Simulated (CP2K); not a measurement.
# PM3 run of BOF2 (SMILES [O]B(F)F)

Aim: the vertical doublet–quartet gap of BOF2 at PM3, from 2 runs. 

The calculation is run with CP2K 2026.2.

1 further run of the same task is left out (set aside as unsound or not needed).

### 1 The structure to begin with

BOF2: 4 atoms, total charge 0, spin state doublet. As SMILES, `[O]B(F)F`. Geometry: relaxed at GFN2-xTB.

Bond lengths: O1–B2 1.284 Å, B2–F3 1.337 Å, B2–F4 1.335 Å. Angles: O1–B2–F3 122.4°, O1–B2–F4 123.3°, F3–B2–F4 114.3°.

### 2 A single-point energy at PM3

Input file job.inp:

```
&GLOBAL
 PROJECT_NAME job
 RUN_TYPE ENERGY
 PRINT_LEVEL MEDIUM
&END GLOBAL

&FORCE_EVAL
 METHOD Quickstep
 &DFT
  MULTIPLICITY 2
  UNRESTRICTED_KOHN_SHAM T
  &QS
   METHOD PM3
   EPS_DEFAULT 1.0E-10
   &SE
    &COULOMB
     CUTOFF [angstrom] 50
     RC_RANGE [angstrom] 0
    &END COULOMB
    &EXCHANGE
     CUTOFF [angstrom] 50
     RC_RANGE [angstrom] 0
    &END EXCHANGE
   &END SE
  &END QS
  &POISSON
   PERIODIC NONE
   POISSON_SOLVER ANALYTIC
  &END POISSON
  &SCF
   SCF_GUESS ATOMIC
   EPS_SCF 1.0E-06
   MAX_SCF 80
   ADDED_MOS 8
   &DIAGONALIZATION
    ALGORITHM STANDARD
   &END DIAGONALIZATION
   &MIXING
    METHOD DIRECT_P_MIXING
    ALPHA 0.4
   &END MIXING
  &END SCF
  &PRINT
   &MOMENTS
    PERIODIC F
    REFERENCE COM
    MAX_MOMENT 1
   &END MOMENTS
   &MO ON
    ENERGIES T
    OCCUPATION_NUMBERS T
    NDIGITS 6
    &EACH
     QS_SCF 0
    &END EACH
    ADD_LAST NUMERIC
   &END MO
   &HIRSHFELD OFF
   &END HIRSHFELD
  &END PRINT
 &END DFT
 &SUBSYS
  &CELL
   ABC 16.8 18.2 18.1
   PERIODIC NONE
  &END CELL
  &COORD
   O      0.503330     0.235160     1.203020
   B      0.015140     0.010420     0.037270
   F     -0.280890    -1.221350    -0.390950
   F     -0.237590     0.975770    -0.849340
  &END COORD
  &TOPOLOGY
   &CENTER_COORDINATES
   &END CENTER_COORDINATES
  &END TOPOLOGY
 &END SUBSYS
&END FORCE_EVAL
```

Launch:

```
$ OMP_NUM_THREADS=1 cp2k.psmp -i job.inp -o job.out
```

What it wrote:

```text
CP2K| version string:                                       CP2K version 2026.2
[...]
 GLOBAL| Method name                                                        CP2K
[...]
 GLOBAL| Run type                                                         ENERGY
[...]
 *** WARNING in qs_environment.F:2191 :: More ADDED_MOs requested for beta ***
 *** spin than available.                                                  ***
 *** WARNING in qs_environment.F:2210 :: More added MOs requested than     ***
 *** available. The full set of unoccupied MOs will be used. Use           ***
 *** 'ADDED_MOS -1' to always use all available MOs and to get rid of this ***
[...]
                             - Atoms:                                          4
[...]
                             - Spherical basis functions:                     16
[...]
 Number of electrons:                                                         12
[...]
     1 P_Mix/Diag. 0.40E+00    0.0     0.69367771       -42.2411136705 -4.22E+01
[...]
    15 DIIS/Diag.  0.60E-06    0.0     0.00000098       -45.3793997980 -1.60E-11
  *** SCF run converged in    15 steps ***
  Core-core repulsion energy [eV]:                           1207.12131763561206
  Core Hamiltonian energy [eV]:                             -2123.50937363135699
  Two-electron integral energy [eV]:                         -636.89642217655921
  Electronic energy [eV]:                                   -2441.95758471963700
  Total energy [eV]:                                        -1234.83626708402471
  Atomic reference energy [eV]:                              1226.59190418718481
  Heat of formation [kcal/mol]:                              -190.11953998924332
[...]
 SE_DIPOLE| Moment [Debye]         -0.28616011      -0.15943196      -0.69132823
 SE_DIPOLE| Derivative [a.u.]       0.00000000       0.00000000       0.00000000
 ENERGY| Total FORCE_EVAL ( QS ) energy [hartree]            -45.379399798018866
[...]
```

Run time: 1.1 s. Hardware: 1 thread of Intel Xeon 6975P-C (Granite Rapids), shared host; peak memory 0.18 GiB.

### 3 The quartet, same level

Input file run.inp:

```
&GLOBAL
   PROJECT_NAME run
   RUN_TYPE ENERGY
   PRINT_LEVEL MEDIUM
&END

&FORCE_EVAL
   METHOD QUICKSTEP
   &DFT
      MULTIPLICITY 4
      LSD T
      ! Quickstep
      &QS
         METHOD PM3
         EPS_DEFAULT 1.0E-10
         &SE
            &COULOMB
               CUTOFF [angstrom] 50
               RC_RANGE [angstrom] 0
            &END
            &EXCHANGE
               CUTOFF [angstrom] 50
               RC_RANGE [angstrom] 0
            &END
         &END
      &END
      &POISSON
         PERIODIC NONE
         POISSON_SOLVER ANALYTIC
      &END
      &SCF
         SCF_GUESS ATOMIC
         EPS_SCF 1.0E-06
         MAX_SCF 100
         &DIAGONALIZATION
            ALGORITHM STANDARD
         &END
         &MIXING
            METHOD DIRECT_P_MIXING
            ALPHA 0.4
         &END
      &END
      &PRINT
         &MOMENTS
            PERIODIC F
            REFERENCE COM
            MAX_MOMENT 1
         &END
         &MO ON
            ENERGIES T
            OCCUPATION_NUMBERS T
            NDIGITS 6
            &EACH
               QS_SCF 0
            &END
            ADD_LAST NUMERIC
         &END
         &HIRSHFELD OFF
         &END
      &END
   &END
   ! atoms, cell and kinds
   &SUBSYS
      &CELL
         ABC 16.8 18.2 18.1
         PERIODIC NONE
      &END
      &COORD
         O      0.503330     0.235160     1.203020
         B      0.015140     0.010420     0.037270
         F     -0.280890    -1.221350    -0.390950
         F     -0.237590     0.975770    -0.849340
      &END
      &TOPOLOGY
         &CENTER_COORDINATES
         &END
      &END
   &END
&END
```

Launch:

```
$ OMP_NUM_THREADS=1 cp2k.psmp -i run.inp -o run.out
```

What it wrote:

```text
CP2K| version string:                                       CP2K version 2026.2
[...]
 GLOBAL| Method name                                                        CP2K
[...]
 GLOBAL| Run type                                                         ENERGY
[...]
                             - Atoms:                                          4
[...]
                             - Spherical basis functions:                     16
[...]
 Number of electrons:                                                         13
[...]
     1 P_Mix/Diag. 0.40E+00    0.0     0.70196311       -42.2411136705 -4.22E+01
[...]
    19 DIIS/Diag.  0.16E-06    0.0     0.00000066       -45.1795758445 -6.37E-12
  *** SCF run converged in    19 steps ***
  Core-core repulsion energy [eV]:                           1207.12131763561206
  Core Hamiltonian energy [eV]:                             -2080.65787121094490
  Two-electron integral energy [eV]:                         -711.72445441071363
  Electronic energy [eV]:                                   -2436.52009841630161
  Total energy [eV]:                                        -1229.39878078068932
  Atomic reference energy [eV]:                              1226.59190418718481
  Heat of formation [kcal/mol]:                               -64.72811707114698
[...]
 SE_DIPOLE| Moment [Debye]         -1.56915376      -0.74765230      -3.74366664
 SE_DIPOLE| Derivative [a.u.]       0.00000000       0.00000000       0.00000000
 ENERGY| Total FORCE_EVAL ( QS ) energy [hartree]            -45.179575844485349
[...]
```

It took 1.1 s on 1 thread of Intel Xeon 6975P-C (Granite Rapids), shared host; peak memory 0.18 GiB.

### 4 Outcome

Level: PM3.

| quantity | value |
| --- | --- |
| doublet: total energy | -45.37940 Eh |
| doublet: dipole moment | 0.77 D |
| doublet: HOMO energy (highest over α and β) | -14.04 eV |
| doublet: LUMO energy (lowest over α and β) | -2.63 eV |
| doublet: heat of formation | -190.1 kcal/mol |
| quartet: total energy | -45.17958 Eh |
| quartet: dipole moment | 4.13 D |
| quartet: HOMO energy (highest over α and β) | -8.32 eV |
| quartet: heat of formation | -64.7 kcal/mol |
| vertical energy of the quartet above the doublet | 5.437 eV |

In words: At this shape the quartet lies 5.44 eV (525 kJ/mol) above the doublet.
